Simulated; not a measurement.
# AlGaBi2: how the settings move a single-point run

How sensitive is a single-point run of AlGaBi2 to its settings? A reference run comes first, then six runs with altered input. The cell is built on a prototype (ordering on zincblende) and needn't be the phase found in nature.

Program: an electronic-structure code. Level of theory: reference: DFT, PBE, plane waves, PAW. These are calculated values, not measurements.

1 further run of the same task is left out (it didn't finish).

### Step 1. The system as given

It takes space group P-4m2 (No. 115, tetragonal). The conventional cell has a = 4.513 Å, b = 4.513 Å, c = 6.335 Å, α = 90.00°, β = 90.00°, γ = 90.00°. Al (site symmetry -4m2) is surrounded by 4 Bi at 2.76 Å. Around Bi (site symmetry 2mm) lie 2 Ga at 2.76 Å and 2 Al at 2.76 Å. Around Ga (site symmetry -4m2) lie 4 Bi at 2.76 Å.

As a file:

```
Al Bi Ga
1.0
     4.51305    0.00000    0.00000
     0.00000    4.51305    0.00000
     0.00000    0.00000    6.33535
Al Bi Ga
1 2 1
Direct
  0.00000 0.00000 0.00000
  0.00000 0.50000 0.25042
  0.50000 0.00000 0.74958
  0.50000 0.50000 0.50000
```

### Step 2. The reference run

input.yaml reads:

```yaml
crystal:
  lattice:
    - [4.5130459428, 0.0, 0.0]
    - [0.0, 4.5130459428, 0.0]
    - [0.0, 0.0, 6.3353472019]
  atoms:
    - { symbol: Al, position: [0.0, 0.0, 0.0] }
    - { symbol: Bi, position: [0.0, 0.5, 0.2504188114] }
    - { symbol: Ga, position: [0.5, 0.5, 0.5] }
    - { symbol: Bi, position: [0.5, 0.0, 0.7495811886] }
kpoints:
  mp_grid: { grid: [4, 4, 4] }
hamiltonian:
  xc: pbe
scf:
  occupations: { method: fermi_dirac, width: 0.02 }
  n_extra_bands: 5
output:
  forces: true
  stress: true
  eigenvalues: true
```

Launch:

```sh
$ dft run input.yaml --threads 4 --pin off --max-ram 3686MiB --backend cpu --events-out ev --progress --plain --runs-dir out
```

From the output:

```text
[...]
Basis set: ecut = 420 eV, 2501 PW (Γ), exchange–correlation on 64×64×90 points (8 copies of the dense FFT grid, shifted against one another)
[...]
k-points: 18 of 64 (time reversal used)
[...]
SCF iter   1: F=—  HF=-29113.336199 eV  |F-HF|=—  |Δ(HF+E_count)|=         —  Δρ=1.51e-3  dr2=5.60e-3  ethr=1.77e-3  ⟨swp⟩=8.4  Hψ=2606  notcnv=0
preconditioner: auto → Resta (q_TF=auto, 2.297 Å⁻¹)  ε∞=2.6  [insulator: Δε(μ)=0.261 eV  Ē_g=17.524 eV  σ=0.020 eV  W_gap=1.00  n_scr=28 (ndim 8)  ℏωp=22.2 eV  f_vac=0.061  D(μ)=0.01/eV (n_scr^D=0)  ε∞_Penn≈2.6]
SCF iter   2: F=—  HF=-29113.335276 eV  |F-HF|=—  |Δ(HF+E_count)|=   9.24e-4  Δρ=8.54e-4  dr2=1.87e-3  ethr=1.22e-5  ⟨swp⟩=2.3  Hψ=923  notcnv=0  defer=12
[...]
SCF iter   6: F=—  HF=-29113.335654 eV  |F-HF|=—  |Δ(HF+E_count)|=   2.72e-6  Δρ=1.49e-5  dr2=3.29e-7  ethr=4.12e-9  ⟨swp⟩=3.0  Hψ=916  notcnv=0  defer=12
SCF iter   7: F=-29113.335655 eV  HF=-29113.335655 eV  |F-HF|=5.19e-8  |Δ(HF+E_count)|=   1.00e-6  Δρ=3.56e-6  dr2=2.50e-8  ethr=2.17e-10  ⟨swp⟩=8.9  Hψ=2525  notcnv=0
[...]
SCF converged after 7 iterations
Free energy (F): -29113.335655 eV
[...]
E sigma→0 (E₀):  -29113.335632 eV
[...]
Fermi energy:    6.887342 eV
[...]
  P = ⅓ Tr σ = 1.7234 GPa (17.234 kbar)
[...]
```

Run time: 2.8 s. Hardware: 4 threads of Arm Neoverse N1, shared host; peak memory 0.4 GiB.

### Step 3. Changing settings: dispersion d4

Changes to input.yaml since step 2:

```diff
@@ -14,2 +14,3 @@
   xc: pbe
+  dispersion: d4
 scf:
```

Launch:

```sh
$ dft run input.yaml --threads 4 --pin off --max-ram 3686MiB --backend cpu --events-out ev --progress --plain --runs-dir out
```

Output, shortened:

```text
Warning: RAYON_NUM_THREADS=4 ignored (pool sized by the plan → 4); use --threads N
scf.n_extra_bands = 5 over 23 filled bands (N_el = 46.0): the run solves 28 bands
[...]
Pseudopotentials: kind: paw
Pseudopotential: Al, paw, valence charge 3, recommended cutoff 420 eV (normal), Al.paw
Pseudopotential: Bi, paw, valence charge 15, recommended cutoff 420 eV (normal), Bi.paw
Pseudopotential: Ga, paw, valence charge 13, recommended cutoff 420 eV (normal), Ga.paw
Functional definition: PBE
[...]
Crystal: 4 atoms, lattice volume = 129.036 Å³
Basis set: ecut = 420 eV, 2501 PW (Γ), exchange–correlation on 64×64×90 points (8 copies of the dense FFT grid, shifted against one another)
Bands: 28, of which v1, the nominal top of the filled ones, is band 23 counted from 1 (22 counted from 0)
Symmetry: 8 space group operations
Space group: P-4m2 (ITA 115), of the structure as read, at distance tolerance 5.1e-5 Å
k-points: 18 of 64 (time reversal used)
[...]
SCF iter   1: F=—  HF=-29114.799615 eV  |F-HF|=—  |Δ(HF+E_count)|=         —  Δρ=1.51e-3  dr2=5.60e-3  ethr=1.77e-3  ⟨swp⟩=8.4  Hψ=2606  notcnv=0
[...]
SCF iter   7: F=-29114.799071 eV  HF=-29114.799070 eV  |F-HF|=5.19e-8  |Δ(HF+E_count)|=   1.00e-6  Δρ=3.56e-6  dr2=2.50e-8  ethr=2.17e-10  ⟨swp⟩=8.9  Hψ=2525  notcnv=0
[...]
SCF converged after 7 iterations
Free energy (F): -29114.799071 eV
[...]
E sigma→0 (E₀):  -29114.799047 eV
Entropy (-TS):   -0.000047 eV (-0.012 meV/atom)
Fermi energy:    6.887342 eV
[...]
--- Forces (eV/Å), atoms counted from 1 ---
  atom   1  Al    -0.00000000     0.00000000     0.00000000
  atom   2  Bi     0.00000000     0.00000000    -0.06683091
  atom   3  Ga    -0.00000000     0.00000000     0.00000000
  atom   4  Bi     0.00000000     0.00000000     0.06683091
[...]
--- Stress (GPa, compression-positive) ---
        0.042079       0.000000      -0.000000
        0.000000       0.042079       0.000000
        0.000000       0.000000      -0.728134
  P = ⅓ Tr σ = -0.2147 GPa (-2.147 kbar)
--- Band table (eV; the first three rows and the last of 18) ---
  k-point 0: bands = ["-15.4380", "-15.4377", "-15.4377", "-15.4299", "-15.4174", "-15.4174", "-15.4056", "-15.4009", "-15.3905", "-15.3827", "-7.9834", "-7.9513", "-7.9513", "-7.9327", "-7.9199", "-4.9605", "-3.4771", "0.9402", "4.6964", "4.6964", "5.9082", "7.0110", "7.0110", "7.0291", [...]
[...]
```

It took 2.8 s on 4 threads of Arm Neoverse N1, shared host; peak memory 0.4 GiB.

The energy moves by -365.9 meV/atom, nearly all of it the dispersion term itself (-365.9 meV/atom); that offset belongs to the model and is no gain or loss of stability; the pressure goes from 1.7 to -0.2 GPa.

### Step 4. Variant: xc_grid 1

Changes to input.yaml since step 2:

```diff
@@ -21 +21,3 @@
   eigenvalues: true
+basis:
+  xc_grid: 1
```

Launch:

```sh
$ dft run input.yaml --threads 4 --pin off --max-ram 3686MiB --backend cpu --events-out ev --progress --plain --runs-dir out
```

Output, shortened:

```text
Warning: RAYON_NUM_THREADS=4 ignored (pool sized by the plan → 4); use --threads N
scf.n_extra_bands = 5 over 23 filled bands (N_el = 46.0): the run solves 28 bands
[...]
[... 5 set-up lines as earlier in the session ...]
[...]
Crystal: 4 atoms, lattice volume = 129.036 Å³
Basis set: ecut = 420 eV, 2501 PW (Γ)
Bands: 28, of which v1, the nominal top of the filled ones, is band 23 counted from 1 (22 counted from 0)
[... 2 set-up lines as earlier in the session ...]
k-points: 18 of 64 (time reversal used)
[...]
SCF iter   1: F=—  HF=-29113.336206 eV  |F-HF|=—  |Δ(HF+E_count)|=         —  Δρ=1.51e-3  dr2=5.60e-3  ethr=1.77e-3  ⟨swp⟩=8.4  Hψ=2606  notcnv=0
[...]
SCF iter   7: F=-29113.335636 eV  HF=-29113.335636 eV  |F-HF|=5.18e-8  |Δ(HF+E_count)|=   1.00e-6  Δρ=3.56e-6  dr2=2.51e-8  ethr=2.17e-10  ⟨swp⟩=8.9  Hψ=2524  notcnv=0
[...]
SCF converged after 7 iterations
Free energy (F): -29113.335636 eV
[...]
E sigma→0 (E₀):  -29113.335613 eV
Entropy (-TS):   -0.000047 eV (-0.012 meV/atom)
Fermi energy:    6.887354 eV
[...]
--- Forces (eV/Å), atoms counted from 1 ---
  atom   1  Al    -0.00000000     0.00000000     0.00000000
  atom   2  Bi     0.00000000     0.00000000    -0.06407669
  atom   3  Ga    -0.00000000     0.00000000     0.00000000
  atom   4  Bi     0.00000000     0.00000000     0.06407669
[...]
--- Stress (GPa, compression-positive) ---
        1.979873       0.000000      -0.000000
        0.000000       1.979873       0.000000
       -0.000000       0.000000       1.210263
  P = ⅓ Tr σ = 1.7233 GPa (17.233 kbar)
--- Band table (eV; the first three rows and the last of 18) ---
[... band rows left out ...]
[...]
```

Wall time 2.8 s (4 threads of Arm Neoverse N1, shared host); peak memory 0.39 GiB.

Changing the numerical grids leaves the energy as it was (0.0 meV/atom).

### Step 5. Variant: xc pbesol

Changes to input.yaml since step 2:

```diff
@@ -13,3 +13,3 @@
 hamiltonian:
-  xc: pbe
+  xc: pbesol
 scf:
```

Launch:

```sh
$ dft run input.yaml --threads 4 --pin off --max-ram 3686MiB --backend cpu --events-out ev --progress --plain --runs-dir out
```

Output, shortened:

```text
Warning: RAYON_NUM_THREADS=4 ignored (pool sized by the plan → 4); use --threads N
scf.n_extra_bands = 5 over 23 filled bands (N_el = 46.0): the run solves 28 bands
[...]
[... 4 set-up lines as earlier in the session ...]
Functional definition: PBEsol
[...]
Crystal: 4 atoms, lattice volume = 129.036 Å³
Basis set: ecut = 420 eV, 2501 PW (Γ), exchange–correlation on 64×64×90 points (8 copies of the dense FFT grid, shifted against one another)
Bands: 28, of which v1, the nominal top of the filled ones, is band 23 counted from 1 (22 counted from 0)
[... 2 set-up lines as earlier in the session ...]
[...]
SCF iter   1: F=—  HF=-28751.303787 eV  |F-HF|=—  |Δ(HF+E_count)|=         —  Δρ=2.35e-3  dr2=1.40e-2  ethr=1.77e-3  ⟨swp⟩=8.4  Hψ=2620  notcnv=0
[...]
SCF iter   7: F=-28751.300674 eV  HF=-28751.300674 eV  |F-HF|=5.68e-8  |Δ(HF+E_count)|=   1.70e-6  Δρ=3.68e-6  dr2=2.02e-8  ethr=2.17e-10  ⟨swp⟩=9.3  Hψ=2582  notcnv=0
[...]
SCF converged after 7 iterations
Free energy (F): -28751.300674 eV
[...]
E sigma→0 (E₀):  -28751.300651 eV
Entropy (-TS):   -0.000047 eV (-0.012 meV/atom)
Fermi energy:    6.748158 eV
[...]
--- Forces (eV/Å), atoms counted from 1 ---
  atom   1  Al    -0.00000000     0.00000000     0.00000000
  atom   2  Bi     0.00000000     0.00000000     0.00499907
  atom   3  Ga    -0.00000000     0.00000000     0.00000000
  atom   4  Bi     0.00000000     0.00000000    -0.00499907
[...]
--- Stress (GPa, compression-positive) ---
        0.051704       0.000000      -0.000000
        0.000000       0.051704       0.000000
       -0.000000       0.000000      -0.748784
  P = ⅓ Tr σ = -0.2151 GPa (-2.151 kbar)
--- Band table (eV; the first three rows and the last of 18) ---
[... band rows left out ...]
[...]
```

Wall time 2.9 s (4 threads of Arm Neoverse N1, shared host); peak memory 0.4 GiB.

Total energies don't compare across a change of functional; the pressure goes from 1.7 to -0.2 GPa and the largest force goes from 0.06 to 0.00 eV/Å. At this fixed cell a lower pressure means that this functional prefers a smaller volume than the reference.

### Step 6. Changing settings: mp_grid.grid [2, 2, 2]

Changes to input.yaml since step 2:

```diff
@@ -11,3 +11,3 @@
 kpoints:
-  mp_grid: { grid: [4, 4, 4] }
+  mp_grid: { grid: [2, 2, 2] }
 hamiltonian:
```

Launch:

```sh
$ dft run input.yaml --threads 4 --pin off --max-ram 3686MiB --backend cpu --events-out ev --progress --plain --runs-dir out
```

Output, shortened:

```text
Warning: RAYON_NUM_THREADS=4 ignored (pool sized by the plan → 4); use --threads N
scf.n_extra_bands = 5 over 23 filled bands (N_el = 46.0): the run solves 28 bands
[...]
[... 5 set-up lines as earlier in the session ...]
[...]
Crystal: 4 atoms, lattice volume = 129.036 Å³
Basis set: ecut = 420 eV, 2501 PW (Γ), exchange–correlation on 64×64×90 points (8 copies of the dense FFT grid, shifted against one another)
Bands: 28, of which v1, the nominal top of the filled ones, is band 23 counted from 1 (22 counted from 0)
[... 2 set-up lines as earlier in the session ...]
k-points: 6 of 8
[...]
SCF iter   1: F=—  HF=-29111.963920 eV  |F-HF|=—  |Δ(HF+E_count)|=         —  Δρ=6.57e-3  dr2=7.90e-2  ethr=1.77e-3  ⟨swp⟩=9.0  Hψ=882  notcnv=0
[...]
SCF iter   8: F=-29111.948730 eV  HF=-29111.948730 eV  |F-HF|=6.40e-9  |Δ(HF+E_count)|=   3.27e-7  Δρ=1.65e-6  dr2=3.78e-9  ethr=2.17e-10  ⟨swp⟩=9.7  Hψ=818  notcnv=0
[...]
SCF converged after 8 iterations
Free energy (F): -29111.948730 eV
[...]
E sigma→0 (E₀):  -29111.948544 eV
Entropy (-TS):   -0.000373 eV (-0.093 meV/atom)
Fermi energy:    6.916748 eV
[...]
--- Forces (eV/Å), atoms counted from 1 ---
  atom   1  Al     0.00000000     0.00000000     0.00000000
  atom   2  Bi    -0.00000000     0.00000000    -0.24146766
  atom   3  Ga     0.00000000     0.00000000     0.00000000
  atom   4  Bi     0.00000000     0.00000000     0.24146766
[...]
--- Stress (GPa, compression-positive) ---
        6.591427       0.000000      -0.000000
        0.000000       6.591427       0.000000
        0.000000       0.000000       1.828915
  P = ⅓ Tr σ = 5.0039 GPa (50.039 kbar)
--- Band table (eV; the first three rows and the last of 6) ---
[... band rows left out ...]
[...]
```

Wall time 1 s (4 threads of Arm Neoverse N1, shared host); peak memory 0.4 GiB.

Changing the k-point mesh moves the energy by +346.7 meV/atom, and the pressure goes from 1.7 to 5.0 GPa and the largest force goes from 0.06 to 0.24 eV/Å. The energy is not variational in the mesh, so the sign tells nothing. Cost: 8 SCF cycles against 7, 1 s against 2.8 s.

### Step 7. A further run, with the input changed

Changes to input.yaml since step 2:

```diff
@@ -17,2 +17,4 @@
   n_extra_bands: 5
+  convergence: { dr2_threshold: 0.0001 }
+  max_iter: 57
 output:
```

Launch:

```sh
$ dft run input.yaml --threads 4 --pin off --max-ram 3686MiB --backend cpu --events-out ev --progress --plain --runs-dir out
```

Output, shortened:

```text
Warning: scf.convergence.dr2_threshold = 1e-4 eV is looser than this run's default, which is 1e-7 eV or tighter. The error in the forces grows as the threshold's square root, so leave the key out unless less accurate forces are enough
Warning: output.stress: scf.convergence.dr2_threshold = 1e-4 eV is looser than the 4e-10 eV advised for a printed stress (1e-10 eV for each atom of the cell: 4). What an SCF threshold leaves in a stress goes as its square root, and in the free energy as the threshold itself, and one [...]
Warning: RAYON_NUM_THREADS=4 ignored (pool sized by the plan → 4); use --threads N
scf.n_extra_bands = 5 over 23 filled bands (N_el = 46.0): the run solves 28 bands
[...]
[... 5 set-up lines as earlier in the session ...]
[...]
Crystal: 4 atoms, lattice volume = 129.036 Å³
[...]
Bands: 28, of which v1, the nominal top of the filled ones, is band 23 counted from 1 (22 counted from 0)
[... 2 set-up lines as earlier in the session ...]
k-points: 18 of 64 (time reversal used)
[...]
SCF iter   1: F=—  HF=-29113.336199 eV  |F-HF|=—  |Δ(HF+E_count)|=         —  Δρ=1.51e-3  dr2=5.60e-3  ethr=1.77e-3  ⟨swp⟩=8.4  Hψ=2606  notcnv=0
[...]
SCF iter   6: F=-29113.335655 eV  HF=-29113.335654 eV  |F-HF|=8.44e-7  |Δ(HF+E_count)|=   2.70e-6  Δρ=1.49e-5  dr2=3.29e-7  ethr=4.12e-9  ⟨swp⟩=5.2  Hψ=1937  notcnv=0
[...]
SCF converged after 6 iterations
Free energy (F): -29113.335655 eV
[...]
E sigma→0 (E₀):  -29113.335631 eV
Entropy (-TS):   -0.000047 eV (-0.012 meV/atom)
Fermi energy:    6.887428 eV
[...]
--- Forces (eV/Å), atoms counted from 1 ---
  atom   1  Al    -0.00000000     0.00000000     0.00000000
  atom   2  Bi     0.00000000     0.00000000    -0.06395501
  atom   3  Ga    -0.00000000     0.00000000     0.00000000
  atom   4  Bi     0.00000000     0.00000000     0.06395501
[...]
--- Stress (GPa, compression-positive) ---
        1.979292       0.000000      -0.000000
        0.000000       1.979292       0.000000
       -0.000000       0.000000       1.209850
  P = ⅓ Tr σ = 1.7228 GPa (17.228 kbar)
--- Band table (eV; the first three rows and the last of 18) ---
[... band rows left out ...]
[...]
```

It took 2.8 s on 4 threads of Arm Neoverse N1, shared host; peak memory 0.41 GiB.

### Step 8. A look at that input

The run converged and reported no error, with warnings (force scf threshold loose, stress scf threshold loose). Its log warns: «scf.convergence.dr2_threshold = 1e-4 eV is looser than this run's default, which is 1e-7 eV or tighter. The error in the forces grows as the threshold's square root ...»

The threshold asked is loose, but the program put off the close and ended at dr2 = 3.3e-7, so little accuracy was lost here.

To undo it: delete scf.convergence.dr2_threshold (the default then holds).

With the changed convergence setting the energy agrees within 0.5 meV/atom. Cost: 6 SCF cycles against 7.

### Step 9. Changing settings: mp_grid.shift [0, 0, 0.5]

Changes to input.yaml since step 2:

```diff
@@ -11,3 +11,3 @@
 kpoints:
-  mp_grid: { grid: [4, 4, 4] }
+  mp_grid: { grid: [4, 4, 4], shift: [0, 0, 0.5] }
 hamiltonian:
```

Launch:

```sh
$ dft run input.yaml --threads 4 --pin off --max-ram 3686MiB --backend cpu --events-out ev --progress --plain --runs-dir out
```

Output, shortened:

```text
Warning: RAYON_NUM_THREADS=4 ignored (pool sized by the plan → 4); use --threads N
scf.n_extra_bands = 5 over 23 filled bands (N_el = 46.0): the run solves 28 bands
[...]
[... 5 set-up lines as earlier in the session ...]
[...]
Crystal: 4 atoms, lattice volume = 129.036 Å³
Basis set: ecut = 420 eV, 2501 PW (Γ), exchange–correlation on 64×64×90 points (8 copies of the dense FFT grid, shifted against one another)
Bands: 28, of which v1, the nominal top of the filled ones, is band 23 counted from 1 (22 counted from 0)
[... 2 set-up lines as earlier in the session ...]
[...]
SCF iter   1: F=—  HF=-29113.358348 eV  |F-HF|=—  |Δ(HF+E_count)|=         —  Δρ=1.64e-3  dr2=5.38e-3  ethr=1.77e-3  ⟨swp⟩=8.3  Hψ=1764  notcnv=0
[...]
SCF iter   7: F=-29113.358105 eV  HF=-29113.358105 eV  |F-HF|=3.87e-8  |Δ(HF+E_count)|=   7.05e-7  Δρ=3.03e-6  dr2=1.45e-8  ethr=2.17e-10  ⟨swp⟩=8.8  Hψ=1612  notcnv=0
[...]
SCF converged after 7 iterations
Free energy (F): -29113.358105 eV
[...]
E sigma→0 (E₀):  -29113.358104 eV
Entropy (-TS):   -0.000002 eV (-0.000 meV/atom)
Fermi energy:    7.042386 eV
[...]
--- Forces (eV/Å), atoms counted from 1 ---
  atom   1  Al     0.00000000     0.00000000     0.00000000
  atom   2  Bi     0.00000000     0.00000000    -0.04037279
  atom   3  Ga    -0.00000000     0.00000000     0.00000000
  atom   4  Bi     0.00000000     0.00000000     0.04037279
[...]
--- Stress (GPa, compression-positive) ---
        2.018047       0.000000      -0.000000
        0.000000       2.018047       0.000000
       -0.000000       0.000000       0.817834
  P = ⅓ Tr σ = 1.6180 GPa (16.180 kbar)
--- Band table (eV; the first three rows and the last of 12) ---
[... band rows left out ...]
[...]
```

Run time: 2.2 s. Hardware: 4 threads of Arm Neoverse N1, shared host; peak memory 0.39 GiB.

Changing the k-point mesh moves the energy by -5.6 meV/atom, and a gap of 0.42 eV opens on the mesh and the largest force goes from 0.06 to 0.04 eV/Å. Sampling errors of the energy have no fixed sign. A gap read on a mesh depends on which points the mesh holds, and a coarse mesh shifts the density too.

### Step 10. Side by side

```csv
run,ending,energy change,pressure (GPa),gap (eV),force (eV/Å),cycles,time
reference,converged,0,1.7,0.00,0.06,7,2.8 s
1: dispersion d4,converged,-365.9 meV/atom (offset of the dispersion model),-0.2,0.00,0.07,7,2.8 s
2: xc_grid 1,converged,0.0 meV/atom,1.7,0.00,0.06,7,2.8 s
3: xc pbesol,converged,not comparable,-0.2,0.00,0.00,7,2.9 s
"4: mp_grid.grid [2, 2, 2]",converged,+346.7 meV/atom,5.0,0.00,0.24,8,1 s
5: dr2_threshold 0.0001,converged,0.0 meV/atom,1.7,0.00,0.06,6,2.8 s
"6: mp_grid.shift [0, 0, 0.5]",converged,-5.6 meV/atom,1.6,0.42,0.04,7,2.2 s
```

Residual by cycle in the longest SCF loop of each run; runs are numbered as in the table. The quantity is the density residual dr2, in eV.

```csv
cycle,reference,run 1,run 2,run 3,run 4,run 5,run 6
1,0.0056,0.0056,0.0056,0.014,0.079,0.0056,0.00538
2,0.00187,0.00187,0.00187,0.00413,0.0213,0.00187,0.00182
3,7.8e-5,7.8e-5,7.8e-5,4.2e-4,0.00372,7.8e-5,7.2e-5
4,2.3e-5,2.3e-5,2.3e-5,6.1e-5,2.6e-4,2.3e-5,1.6e-5
5,1.9e-6,1.9e-6,1.9e-6,7.8e-6,4.3e-5,1.9e-6,1.8e-6
6,3.3e-7,3.3e-7,3.3e-7,6.9e-7,3.6e-6,3.3e-7,2.5e-7
7,2.5e-8,2.5e-8,2.5e-8,2.0e-8,1.3e-7,-,1.5e-8
8,-,-,-,-,3.8e-9,-,-
```

Of the converged runs whose energies compare with the reference's, «mp_grid.grid [2, 2, 2]» moves the energy most (+346.7 meV/atom). Of the variants the dearest is «xc pbesol» (2.9 s), the cheapest «mp_grid.grid [2, 2, 2]» (1 s), on a shared host.
